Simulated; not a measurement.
# Sn2Bi2O: one candidate of a structure search

The task: take a trial cell of Sn2Bi2O to zero force and stress.

Computed with an electronic-structure code (DFT PBE, scalar-relativistic, plane waves, PAW, unless a step's input says otherwise).

2 further runs of the same task are left out: 1 that didn't finish, 1 set aside as unsound or not needed.

## Step 1: Starting point

The structure is hexagonal, space group P-6m2 (No. 187). Conventional cell: a = 4.226 Å, b = 4.226 Å, c = 8.551 Å, α = 90.00°, β = 90.00°, γ = 120.00°. Sn (site symmetry -6m2) has 3 Sn at 2.44 Å and 6 Bi at 3.01 Å in its first shell of neighbours. Around Bi (site symmetry 3m) lie 6 Sn at 3.01 Å and 3 O at 3.51 Å. Around O (site symmetry -6m2) lie 6 Bi at 3.51 Å.

As a file:

```cif
data_structure
_symmetry_space_group_name_H-M 'P 1'
_symmetry_Int_Tables_number 1
_cell_length_a 4.2255
_cell_length_b 4.2255
_cell_length_c 8.5511
_cell_angle_alpha 90.000
_cell_angle_beta 90.000
_cell_angle_gamma 120.000
_cell_volume 132.23
loop_
_atom_site_label
_atom_site_type_symbol
_atom_site_fract_x
_atom_site_fract_y
_atom_site_fract_z
_atom_site_occupancy
Sn1 Sn 0.66667 0.33333 0.00000 1
Sn2 Sn 0.00000 0.00000 0.00000 1
Bi1 Bi 0.33333 0.66667 0.20546 1
Bi2 Bi 0.33333 0.66667 0.79454 1
O1 O 0.00000 0.00000 0.50000 1
```

A structure generator made this guess: species swapped into a database cell of La2Cu2I (P-6m2, No. 187), with Bi on the La sites, Sn on the Cu sites and O on the I sites. The dimensions are guesses.

## Step 2: The guess as it stands, on a coarse mesh

The input, input.yaml:

```yaml
crystal:
  lattice:
    - [4.22553295, 0.0, 0.0]
    - [-2.11276648, 3.65941888, 0.0]
    - [0.0, 0.0, 8.55112331]
  atoms:
    - { symbol: Sn, position: [0.66666667, 0.33333333, 0.0] }
    - { symbol: Sn, position: [0.0, 0.0, 0.0] }
    - { symbol: Bi, position: [0.33333333, 0.66666667, 0.20546032] }
    - { symbol: Bi, position: [0.33333333, 0.66666667, 0.79453968] }
    - { symbol: O, position: [0.0, 0.0, 0.5] }
basis:
  ecutwfc: 420
kpoints:
  mp_grid: { grid: [6, 6, 2] }
hamiltonian:
  xc: pbe
scf:
  occupations: { method: gaussian, width: 0.1 }
  lower_state_search: "off"
output:
  forces: true
  stress: true
  eigenvalues: true
```

The run is started by

```sh
$ dft run input.yaml --threads 1 --pin off --max-ram 2560MiB --backend cpu --events-out ev --progress --plain --runs-dir out
```

Output, shortened:

```text
Warning: RAYON_NUM_THREADS=1 ignored (pool sized by the plan → 1); use --threads N
[...]
Pseudopotentials: kind: paw
Pseudopotential: Sn, paw, valence charge 14, recommended cutoff 420 eV (normal), Sn.paw
Pseudopotential: Bi, paw, valence charge 15, recommended cutoff 420 eV (normal), Bi.paw
Pseudopotential: O, paw, valence charge 6, recommended cutoff 420 eV (normal), O.paw
Functional definition: PBE
[...]
Crystal: 5 atoms, lattice volume = 132.226 Å³
Basis set: ecut = 420 eV, 2567 PW (Γ), exchange–correlation on 60×60×120 points (8 copies of the dense FFT grid, shifted against one another)
Bands: 39, of which v1, the nominal top of the filled ones, is band 32 counted from 1 (31 counted from 0)
Symmetry: 12 space group operations
[...]
SCF converged after 8 iterations
Free energy (F): -37397.300657 eV
[...]
E sigma→0 (E₀):  -37397.292178 eV
Entropy (-TS):   -0.016958 eV (-3.392 meV/atom)
Fermi energy:    9.481422 eV
[...]
--- Forces (eV/Å), atoms counted from 1 ---
  atom   1  Sn     0.00000000     0.00000000     0.00000000
  atom   2  Sn    -0.00000000    -0.00000000    -0.00000000
  atom   3  Bi     0.00000000    -0.00000000     4.75951285
  atom   4  Bi     0.00000000     0.00000000    -4.75951285
  atom   5  O     -0.00000000    -0.00000000    -0.00000000
[...]
--- Stress (GPa, compression-positive) ---
       39.630934       0.000000       0.000000
        0.000000      39.630934      -0.000000
        0.000000      -0.000000       4.533873
  P = ⅓ Tr σ = 27.9319 GPa (279.319 kbar)
--- Band table (eV; the first three rows and the last of 14) ---
[...]
```

It took 6.4 s on 1 thread of Intel Xeon at 2.70GHz, shared host; peak memory 0.4 GiB.

From the probe: pressure 27.9 GPa, largest force 4.76 eV/Å, gap on this mesh none (metal). A guess like this is first relaxed loosely on the coarse mesh.

## Step 3: Coarse relaxation

Changes to input.yaml since step 2:

```diff
@@ -24 +24,6 @@
   eigenvalues: true
+relax:
+  adjacent_minimum: "off"
+  f_tol: 0.04
+  max_steps: 70
+  cell: { stress_tol: 0.4 }
```

The run is started by

```sh
$ dft run input.yaml --threads 1 --pin off --max-ram 2560MiB --backend cpu --events-out ev --progress --plain --runs-dir out
```

Output:

```text
Warning: RAYON_NUM_THREADS=1 ignored (pool sized by the plan → 1); use --threads N
Engine: dft, x86_64-unknown-linux-gnu
[... 5 set-up lines as earlier in the session ...]
  parameter kappa = 0.804
  parameter beta = 0.06672455060314922
  exchange = pbe_x(kappa = kappa, mu = beta*pi^2/3)
  correlation = pbe_c(beta = beta)
Crystal: 5 atoms, lattice volume = 132.226 Å³
Basis set: ecut = 420 eV, 2567 PW (Γ), exchange–correlation on 60×60×120 points (8 copies of the dense FFT grid, shifted against one another)
Bands: 39, of which v1, the nominal top of the filled ones, is band 32 counted from 1 (31 counted from 0)
[... 1 set-up line as earlier in the session ...]
Space group: P-6m2 (ITA 187), of the structure as read, at distance tolerance 5.1e-5 Å
k-points: 14 of 72 (time reversal used)
Non-local potential: Sn, projectors of the file, l = 0: 2, l = 1: 2, l = 2: 2, l = 3: 2
Non-local potential: Bi, projectors of the file, l = 0: 2, l = 1: 2, l = 2: 2, l = 3: 2
Non-local potential: O, projectors of the file, l = 0: 2, l = 1: 2, l = 2: 1
PAW form: soft (Blöchl's): semilocal exchange-correlation on the pseudo side does not see the compensation charge
PAW one-centre angular grid: Sn, 590 points (default); XC on 64 Gauss nodes
PAW one-centre angular grid: Bi, 590 points (default); XC on 64 Gauss nodes
PAW one-centre angular grid: O, 110 points (default); XC on 64 Gauss nodes
Initial density: superposition of atomic densities (neutral atoms: chi_scale 0, normalization atom), corrected by the library's trained network
Initial wavefunctions: pseudopotential atomic-orbital guess
Functional: x = pbe(κ = 0.804, μ = 0.2195149727645171), c = pbe(β = 0.06672455060314922)
SCF iter   1: F=—  HF=-37397.345915 eV  |F-HF|=—  |Δ(HF+E_count)|=         —  Δρ=1.28e-2  dr2=5.03e-1  ethr=1.77e-3  ⟨swp⟩=9.1  Hψ=2588  notcnv=0
preconditioner: auto → LDOS  [insulator: Δε(μ)=0.153 eV  Ē_g=19.333 eV  σ=0.100 eV  W_gap=0.70  n_scr=36 (ndim 8)  ℏωp=25.8 eV  f_vac=0.124  D(μ)=1.78/eV (n_scr^D=4)  ε∞_Penn≈2.8  β→1.0]
SCF iter   2: F=—  HF=-37397.363876 eV  |F-HF|=—  |Δ(HF+E_count)|=   1.80e-2  Δρ=2.80e-2  dr2=2.27e0  ethr=7.85e-4  ⟨swp⟩=2.0  Hψ=769  notcnv=0  defer=22  recentre
SCF iter   3: F=—  HF=-37397.306655 eV  |F-HF|=—  |Δ(HF+E_count)|=   5.72e-2  Δρ=4.79e-3  dr2=7.58e-2  ethr=7.85e-4  ⟨swp⟩=2.0  Hψ=630  notcnv=0  defer=22
SCF iter   4: F=—  HF=-37397.300906 eV  |F-HF|=—  |Δ(HF+E_count)|=   5.75e-3  Δρ=7.77e-4  dr2=1.09e-3  ethr=1.18e-4  ⟨swp⟩=1.7  Hψ=678  notcnv=0  defer=18
SCF iter   5: F=—  HF=-37397.300674 eV  |F-HF|=—  |Δ(HF+E_count)|=   2.32e-4  Δρ=3.33e-4  dr2=2.84e-4  ethr=1.71e-6  ⟨swp⟩=2.1  Hψ=729  notcnv=0  defer=18
SCF iter   6: F=—  HF=-37397.300667 eV  |F-HF|=—  |Δ(HF+E_count)|=   7.05e-6  Δρ=1.28e-4  dr2=6.12e-5  ethr=4.43e-7  ⟨swp⟩=1.1  Hψ=526  notcnv=0  defer=18
SCF iter   7: F=—  HF=-37397.300657 eV  |F-HF|=—  |Δ(HF+E_count)|=   9.61e-6  Δρ=3.75e-5  dr2=2.71e-6  ethr=9.56e-8  ⟨swp⟩=1.5  Hψ=532  notcnv=0  defer=18
SCF iter   8: F=-37397.300657 eV  HF=-37397.300657 eV  |F-HF|=8.64e-9  |Δ(HF+E_count)|=   2.44e-7  Δρ=3.47e-6  dr2=2.63e-8  ethr=1.56e-10  ⟨swp⟩=11.1  Hψ=3227  notcnv=0
SCF 1 converged in 8 iterations: F = -37397.300657 eV  dr2 = 2.63e-8
relax step   1: F+E_penalty+E_count = -37397.30065695 eV  Δ(F+E_penalty+E_count) = +0.000e0 eV  max|allowed force component| = 4.760e0 eV/Å  Δτ_max = 0.0000 Å  P = +27.932 GPa  Ω = 132.226 Å³  (8 SCF iters, dr2 threshold 1.00e-7 eV, accepted)
Crystal: 5 atoms, lattice volume = 145.638 Å³
Basis set: ecut = 420 eV, 2915 PW (Γ), exchange–correlation on 60×60×120 points (8 copies of the dense FFT grid, shifted against one another)
Initial density: handed on by an earlier stage of this run
Initial wavefunctions: those handed on with the density
SCF iter   1: F=—  HF=-37401.050013 eV  |F-HF|=—  |Δ(HF+E_count)|=         —  Δρ=2.86e-2  dr2=3.11e0  ethr=3.10e-3  ⟨swp⟩=9.1  Hψ=2770  notcnv=0
preconditioner: auto → LDOS  [metal: Δε(μ)=0.035 eV  Ē_g=18.675 eV  σ=0.100 eV  W_gap=0.20  n_scr=36 (ndim 8)  ℏωp=24.6 eV  f_vac=0.099  D(μ)=3.88/eV (n_scr^D=22)  β→1.0]
SCF iter   2: F=—  HF=-37400.829441 eV  |F-HF|=—  |Δ(HF+E_count)|=   2.21e-1  Δρ=1.91e-2  dr2=4.90e-1  ethr=3.10e-3  ⟨swp⟩=2.1  Hψ=732  notcnv=0  defer=20
SCF iter   3: F=—  HF=-37400.827145 eV  |F-HF|=—  |Δ(HF+E_count)|=   2.30e-3  Δρ=5.02e-3  dr2=7.51e-2  ethr=7.65e-4  ⟨swp⟩=2.0  Hψ=691  notcnv=0  defer=19
SCF iter   4: F=—  HF=-37400.830620 eV  |F-HF|=—  |Δ(HF+E_count)|=   3.48e-3  Δρ=7.62e-4  dr2=1.80e-3  ethr=1.17e-4  ⟨swp⟩=1.1  Hψ=605  notcnv=0  defer=19
SCF iter   5: F=—  HF=-37400.831057 eV  |F-HF|=—  |Δ(HF+E_count)|=   4.36e-4  Δρ=3.60e-4  dr2=3.08e-4  ethr=2.81e-6  ⟨swp⟩=2.1  Hψ=723  notcnv=0  defer=18
SCF iter   6: F=—  HF=-37400.831116 eV  |F-HF|=—  |Δ(HF+E_count)|=   5.90e-5  Δρ=1.25e-4  dr2=2.67e-5  ethr=4.81e-7  ⟨swp⟩=2.5  Hψ=998  notcnv=0  defer=18
SCF iter   7: F=—  HF=-37400.831113 eV  |F-HF|=—  |Δ(HF+E_count)|=   3.23e-6  Δρ=1.96e-5  dr2=8.31e-7  ethr=4.17e-8  ⟨swp⟩=2.0  Hψ=870  notcnv=0  defer=18
SCF iter   8: F=-37400.831113 eV  HF=-37400.831113 eV  |F-HF|=2.41e-8  |Δ(HF+E_count)|=   7.21e-7  Δρ=6.09e-6  dr2=6.88e-8  ethr=7.81e-10  ⟨swp⟩=10.9  Hψ=2549  notcnv=0
SCF 2 converged in 8 iterations: F = -37400.831113 eV  dr2 = 6.88e-8
relax step   2: F+E_penalty+E_count = -37400.83111347 eV  Δ(F+E_penalty+E_count) = -3.530e0 eV  max|allowed force component| = 2.426e0 eV/Å  Δτ_max = 0.1877 Å  P = +10.099 GPa  Ω = 145.638 Å³  energy of the carried Pulay correction = -1.143e-2 eV  (8 SCF iters, dr2 threshold 5.00e-7 eV, accepted)
Crystal: 5 atoms, lattice volume = 147.136 Å³
Basis set: ecut = 420 eV, 2913 PW (Γ), exchange–correlation on 60×60×120 points (8 copies of the dense FFT grid, shifted against one another)
iter 1 solved again at ethr=4.31e-4 eV; its pass at ethr=3.10e-3 eV (dr2=2.76e-1 eV) is discarded
SCF iter   1: F=—  HF=-37402.492955 eV  |F-HF|=—  |Δ(HF+E_count)|=         —  Δρ=1.05e-2  dr2=2.72e-1  ethr=4.31e-4  ⟨swp⟩=1.0  Hψ=3339  notcnv=0
preconditioner: auto → LDOS  [metal: Δε(μ)=0.046 eV  Ē_g=18.463 eV  σ=0.100 eV  W_gap=0.25  n_scr=36 (ndim 8)  ℏωp=24.5 eV  f_vac=0.071  D(μ)=3.14/eV (n_scr^D=22)  β→1.0]
SCF iter   2: F=—  HF=-37402.482213 eV  |F-HF|=—  |Δ(HF+E_count)|=   1.07e-2  Δρ=9.40e-3  dr2=1.71e-1  ethr=4.24e-4  ⟨swp⟩=2.0  Hψ=808  notcnv=0
SCF iter   3: F=—  HF=-37402.474790 eV  |F-HF|=—  |Δ(HF+E_count)|=   7.42e-3  Δρ=1.79e-3  dr2=7.61e-3  ethr=2.67e-4  ⟨swp⟩=1.4  Hψ=659  notcnv=0  defer=1
SCF iter   4: F=—  HF=-37402.474499 eV  |F-HF|=—  |Δ(HF+E_count)|=   2.92e-4  Δρ=1.69e-4  dr2=1.14e-4  ethr=1.19e-5  ⟨swp⟩=2.0  Hψ=583  notcnv=0  defer=1
SCF iter   5: F=—  HF=-37402.474532 eV  |F-HF|=—  |Δ(HF+E_count)|=   3.37e-5  Δρ=5.13e-5  dr2=4.17e-6  ethr=1.78e-7  ⟨swp⟩=2.1  Hψ=917  notcnv=0  defer=1
SCF iter   6: F=-37402.474533 eV  HF=-37402.474533 eV  |F-HF|=7.50e-8  |Δ(HF+E_count)|=   1.08e-6  Δρ=1.38e-5  dr2=3.62e-7  ethr=7.81e-10  ⟨swp⟩=9.6  Hψ=2653  notcnv=0
SCF 3 converged in 6 iterations: F = -37402.474533 eV  dr2 = 3.62e-7
relax step   3: F+E_penalty+E_count = -37402.47453332 eV  Δ(F+E_penalty+E_count) = -1.643e0 eV  max|allowed force component| = 1.637e0 eV/Å  Δτ_max = 0.1946 Å  P = +3.801 GPa  Ω = 147.136 Å³  energy of the carried Pulay correction = -1.264e-2 eV  (6 SCF iters, dr2 threshold 5.00e-7 eV, accepted)
[... from here on, the SCF cycles and remarks between the steps are left out ...]
relax step   4: F+E_penalty+E_count = -37403.46787665 eV  Δ(F+E_penalty+E_count) = -9.933e-1 eV  max|allowed force component| = 1.250e0 eV/Å  Δτ_max = 0.1780 Å  P = +1.249 GPa  Ω = 144.728 Å³  energy of the carried Pulay correction = -1.069e-2 eV  (7 SCF iters, dr2 threshold 5.00e-7 eV, accepted)
relax step   5: F+E_penalty+E_count = -37404.12981554 eV  Δ(F+E_penalty+E_count) = -6.619e-1 eV  max|allowed force component| = 7.021e-1 eV/Å  Δτ_max = 0.1658 Å  P = +1.009 GPa  Ω = 140.613 Å³  energy of the carried Pulay correction = -7.281e-3 eV  (7 SCF iters, dr2 threshold 5.00e-7 eV, accepted)
relax step   6: F+E_penalty+E_count = -37403.98127173 eV  Δ(F+E_penalty+E_count) = +1.485e-1 eV  max|allowed force component| = 2.488e0 eV/Å  Δτ_max = 0.1670 Å  P = +4.003 GPa  Ω = 136.909 Å³  energy of the carried Pulay correction = -4.121e-3 eV  (7 SCF iters, dr2 threshold 5.00e-7 eV, rejected (line search))
relax step   7: F+E_penalty+E_count = -37404.26682327 eV  Δ(F+E_penalty+E_count) = -1.370e-1 eV  max|allowed force component| = 7.907e-2 eV/Å  Δτ_max = 0.0237 Å  P = +0.797 GPa  Ω = 140.891 Å³  energy of the carried Pulay correction = -7.514e-3 eV  (9 SCF iters, accepted)
relax step   8: F+E_penalty+E_count = -37404.32282873 eV  Δ(F+E_penalty+E_count) = -5.601e-2 eV  max|allowed force component| = 2.584e-1 eV/Å  Δτ_max = 0.0178 Å  P = +0.301 GPa  Ω = 141.414 Å³  energy of the carried Pulay correction = -7.953e-3 eV  (7 SCF iters, dr2 threshold 5.00e-7 eV, accepted)
relax step   9: F+E_penalty+E_count = -37404.33103965 eV  Δ(F+E_penalty+E_count) = -8.211e-3 eV  max|allowed force component| = 2.616e-2 eV/Å  Δτ_max = 0.0362 Å  P = -0.201 GPa  Ω = 141.715 Å³  energy of the carried Pulay correction = -8.204e-3 eV  (6 SCF iters, dr2 threshold 5.00e-7 eV, accepted)
relax step  10: F+E_penalty+E_count = -37404.45537042 eV  Δ(F+E_penalty+E_count) = -1.243e-1 eV  max|allowed force component| = 2.496e-2 eV/Å  Δτ_max = 0.0000 Å  P = +0.855 GPa  Ω = 141.715 Å³  stress off target by 1.32e0 GPa  SCF on the basis re-selected at this cell (its energy is not comparable with the rows above)  (8 SCF iters)
relax step  11: F+E_penalty+E_count = -37404.47144627 eV  Δ(F+E_penalty+E_count) = -1.608e-2 eV  max|allowed force component| = 2.516e-2 eV/Å  Δτ_max = 0.0209 Å  P = +0.298 GPa  Ω = 143.016 Å³  energy of the carried Pulay correction = -1.018e-3 eV  (6 SCF iters, dr2 threshold 5.00e-7 eV, accepted)
relax step  12: F+E_penalty+E_count = -37404.47185613 eV  Δ(F+E_penalty+E_count) = -4.099e-4 eV  max|allowed force component| = 3.582e-3 eV/Å  Δτ_max = 0.0001 Å  P = -0.119 GPa  Ω = 144.313 Å³  energy of the carried Pulay correction = -2.066e-3 eV  (5 SCF iters, dr2 threshold 4.87e-7 eV, accepted)
iter 1 solved again at ethr=1.21e-7 eV; its pass at ethr=3.10e-3 eV (dr2=7.76e-5 eV) is discarded
SCF iter   1: F=—  HF=-37404.473456 eV  |F-HF|=—  |Δ(HF+E_count)|=         —  Δρ=1.79e-4  dr2=3.29e-6  ethr=1.21e-7  ⟨swp⟩=3.9  Hψ=3948  notcnv=0
preconditioner: auto → LDOS  [insulator: Δε(μ)=0.106 eV  Ē_g=18.364 eV  σ=0.100 eV  W_gap=0.55  n_scr=34 (ndim 8)  ℏωp=24.7 eV  f_vac=0.060  D(μ)=3.40/eV (n_scr^D=22)  ε∞_Penn≈2.8  β→1.0]
SCF iter   2: F=—  HF=-37404.474377 eV  |F-HF|=—  |Δ(HF+E_count)|=   9.21e-4  Δρ=5.03e-5  dr2=3.86e-6  ethr=5.14e-9  ⟨swp⟩=2.6  Hψ=827  notcnv=0
SCF iter   3: F=—  HF=-37404.474375 eV  |F-HF|=—  |Δ(HF+E_count)|=   1.32e-6  Δρ=1.31e-5  dr2=2.42e-7  ethr=5.14e-9  ⟨swp⟩=2.0  Hψ=596  notcnv=0
SCF iter   4: F=—  HF=-37404.474377 eV  |F-HF|=—  |Δ(HF+E_count)|=   1.04e-6  Δρ=4.04e-6  dr2=2.47e-8  ethr=3.77e-10  ⟨swp⟩=2.1  Hψ=625  notcnv=0
SCF iter   5: F=-37404.474377 eV  HF=-37404.474377 eV  |F-HF|=2.18e-10  |Δ(HF+E_count)|=   3.86e-9  Δρ=6.69e-7  dr2=6.37e-10  ethr=5.00e-12  ⟨swp⟩=4.5  Hψ=2592  notcnv=0
SCF 13 converged in 5 iterations: F = -37404.474377 eV  dr2 = 6.37e-10
relax step  13: F+E_penalty+E_count = -37404.47437653 eV  Δ(F+E_penalty+E_count) = -2.520e-3 eV  max|allowed force component| = 3.982e-3 eV/Å  Δτ_max = 0.0000 Å  P = -0.118 GPa  Ω = 144.313 Å³  stress off target by 1.42e-1 GPa  SCF on the basis re-selected at this cell (its energy is not comparable with the rows above)  (5 SCF iters)
basis re-selected at this cell: Δ(F+E_penalty+E_count) = -2.520e-3 eV, ΔP = +0.000 GPa vs the last step (what re-selecting the basis moved, of the pressure what is left beyond the Pulay correction that the steps carried, after the strain that the cell walked since its last selection, with what the two solves' SCF thresholds leave and, on support functions, any second-order correction that the steps lacked; it is no measure of the basis error at this ecutwfc). This SCF's stress stands 1.42e-1 GPa from its target on what of the cell is left free (relax.cell.stress_tol is 4.00e-1 GPa) and its largest allowed force component is 3.98e-3 eV/Å (relax.f_tol is 4.00e-2 eV/Å): within both
SCF converged after 5 iterations
Free energy (F): -37404.474377 eV
Harris-Foulkes:  -37404.474377 eV  (|F-HF|=2.18e-10)
Internal energy: -37404.457375 eV  (E = F + TS)
E sigma→0 (E₀):  -37404.465876 eV
Entropy (-TS):   -0.017002 eV (-3.400 meV/atom)
Fermi energy:    8.615775 eV
--- Per-component energies (eV) ---
  E_band       = -474.154866
  E_kinetic    = 1143.347759
  E_local      = -5710.558083  (includes V_loc(G=0)·N_el)
  E_nonlocal   = 1103.832081
  E_hartree    = 2436.627405
  E_xc         = -1139.640291
  E_vxc        = -571.665317  (∫ρ·V_xc dr)
  E_paw        = -29752.643497  (= ΣΔE_a)
  E_vpaw       = -1312.369439  (= ΣTr[D̂ρ^β])
  E_aug_tail   = 0.001390  (compensation charges beyond the density's cutoff)
  E_ewald      = -5485.424140
  E_smearing   = -0.017002  (= −TS)
  E_closure    = -0.000000  (closes the sum)
  Σ components = -37404.474377   (vs F -37404.474377, Δ=0.00e0)
--- Forces (eV/Å), atoms counted from 1 ---
  atom   1  Sn    -0.00000000    -0.00000000    -0.00000000
  atom   2  Sn     0.00000000     0.00000000     0.00000000
  atom   3  Bi     0.00000000     0.00000000    -0.00398203
  atom   4  Bi     0.00000000     0.00000000     0.00398203
  atom   5  O     -0.00000000    -0.00000000    -0.00000000
  max |Σ_I F_I| component: 4.75e-17 eV/Å
--- Stress (GPa, compression-positive) ---
       -0.106681       0.000000       0.000000
       -0.000000      -0.106681       0.000000
        0.000000       0.000000      -0.141608
  P = ⅓ Tr σ = -0.1183 GPa (-1.183 kbar)
--- Band table (eV; the first three rows and the last of 14) ---
  k-point 0: bands = ["-14.6620", "-14.5345", "-14.5345", "-14.5224", "-14.5224", "-14.5179", "-14.5179", "-14.3875", "-14.3875", "-14.2582", "-13.1413", "-13.1114", "-13.1114", "-13.0849", "-13.0849", "-12.8975", "-12.8975", "-12.8581", "-12.8581", "-12.8261", "-7.2301", "-3.6291", "-1.3954", "-0.1437", "5.7434", "6.3559", "6.3559", "6.6206", "6.8511", "6.8511", "6.9223", "7.8883", "7.8883", "8.3428", "9.2936", "9.2936", "12.0156", "12.4390", "12.4390"]
  k-point 1: bands = ["-14.6336", "-14.5337", "-14.5337", "-14.5162", "-14.5162", "-14.5143", "-14.5143", "-14.3986", "-14.3986", "-14.2875", "-13.1408", "-13.1114", "-13.1114", "-13.0850", "-13.0850", "-12.8971", "-12.8971", "-12.8584", "-12.8584", "-12.8261", "-7.2231", "-3.0907", "-2.7684", "1.0869", "5.6300", "5.9421", "6.7793", "6.7793", "6.8559", "6.8559", "7.2883", "7.4888", "7.4888", "8.7014", "8.7014", "9.4923", "10.2301", "11.7743", "13.9270"]
  k-point 2: bands = ["-14.6616", "-14.5347", "-14.5341", "-14.5227", "-14.5220", "-14.5172", "-14.5169", "-14.3878", "-14.3874", "-14.2578", "-13.1516", "-13.1406", "-13.1266", "-13.0873", "-13.0819", "-12.8752", "-12.8652", "-12.8637", "-12.8560", "-12.8218", "-7.2139", "-3.5233", "-1.3177", "-0.1544", "4.0952", "5.5669", "5.8517", "6.4372", "6.7484", "7.1901", "8.0128", "8.1320", "8.5661", "9.0877", "9.1439", "10.0539", "11.5268", "12.1437", "12.5797"]
  k-point 13: bands = ["-14.6324", "-14.5307", "-14.5300", "-14.5158", "-14.5158", "-14.5158", "-14.5140", "-14.3970", "-14.3970", "-14.2848", "-13.2571", "-13.1532", "-13.1366", "-13.1044", "-13.0626", "-12.8851", "-12.8605", "-12.8477", "-12.8173", "-12.7411", "-7.1564", "-2.7136", "-1.8146", "0.6145", "0.6730", "5.2493", "5.7707", "6.2851", "6.7308", "7.0939", "7.9900", "8.1573", "9.1144", "9.3175", "10.9338", "11.1401", "11.7068", "11.7335", "12.5315"]
--- Relaxed structure (11 steps of the walk, 10 accepted, 2 SCFs on fresh bases) ---
  F+E_penalty+E_count = -37404.47437653 eV   max|allowed force component| = 3.982e-3 eV/Å   (the final SCF, on the basis selected at the relaxed cell)
  cell:  # Å, volume = 144.3129 Å³
    - [4.9669224628179345, 3.393245468946508e-9, 1.8501655373638064e-27]
    - [-2.4834612343476037, 4.301481029731277, 2.3453782468800386e-18]
    - [5.495497071543184e-33, 5.4805473943688764e-18, 6.7546024505782]
  atoms:
    - { symbol: Sn, position: [0.6666666666666667, 0.3333333333333332, 8.114599278193808e-19] }
    - { symbol: Sn, position: [3.70074342231036e-17, -4.2188474819950657e-17, 8.114599278193811e-19] }
    - { symbol: Bi, position: [0.3333333333333335, 0.6666666666666664, 0.28438034416866226] }
    - { symbol: Bi, position: [0.3333333333333335, 0.6666666666666664, 0.7156196558313379] }
    - { symbol: O, position: [3.70074342231036e-17, -4.2188474819950657e-17, 0.5] }
```

Wall time 85 s (1 thread of Intel Xeon at 2.70GHz, shared host); peak memory 0.43 GiB.

The steps of the relaxation:

```csv
step,E - E(step 1) (eV/cell),largest force component (eV/Å),pressure (GPa),volume (Å³)
1,0.0000,4.7595,27.93,132.23
2,-3.5305,2.4261,10.10,145.64
3,-5.1739,1.6372,3.80,147.14
4,-6.1672,1.2504,1.25,144.73
5,-6.8292,0.7021,1.01,140.61
6,-6.6806,2.4877,4.00,136.91
7,-6.9662,0.0791,0.80,140.89
8,-7.0222,0.2584,0.30,141.41
9,-7.0304,0.0262,-0.20,141.72
10,-7.1547,0.0250,0.85,141.72
11,-7.1708,0.0252,0.30,143.02
12,-7.1712,0.0036,-0.12,144.31
13,-7.1737,0.0040,-0.12,144.31
```

Step 1 is the start. Steps 10, 13 each repeat the geometry before them on a plane-wave basis chosen anew, so the energy can jump there without any move. Step 6 was tried and not accepted.

|  | before | after | change |
| --- | --- | --- | --- |
| a (Å) | 4.226 | 4.967 | +17.5 % |
| b (Å) | 4.226 | 4.967 | +17.5 % |
| c (Å) | 8.551 | 6.755 | -21.0 % |
| volume (Å³/atom) | 26.45 | 28.86 | +9.1 % |
| shortest distance (Å) | 2.440 | 2.868 | +17.5 % |
| space group (0.01 Å) | P-6m2 | P-6m2 | same |

Forces and stress were held to the start's 12 operations: a distortion of lower symmetry was not tested.

(Continued in part 2 of 4.)
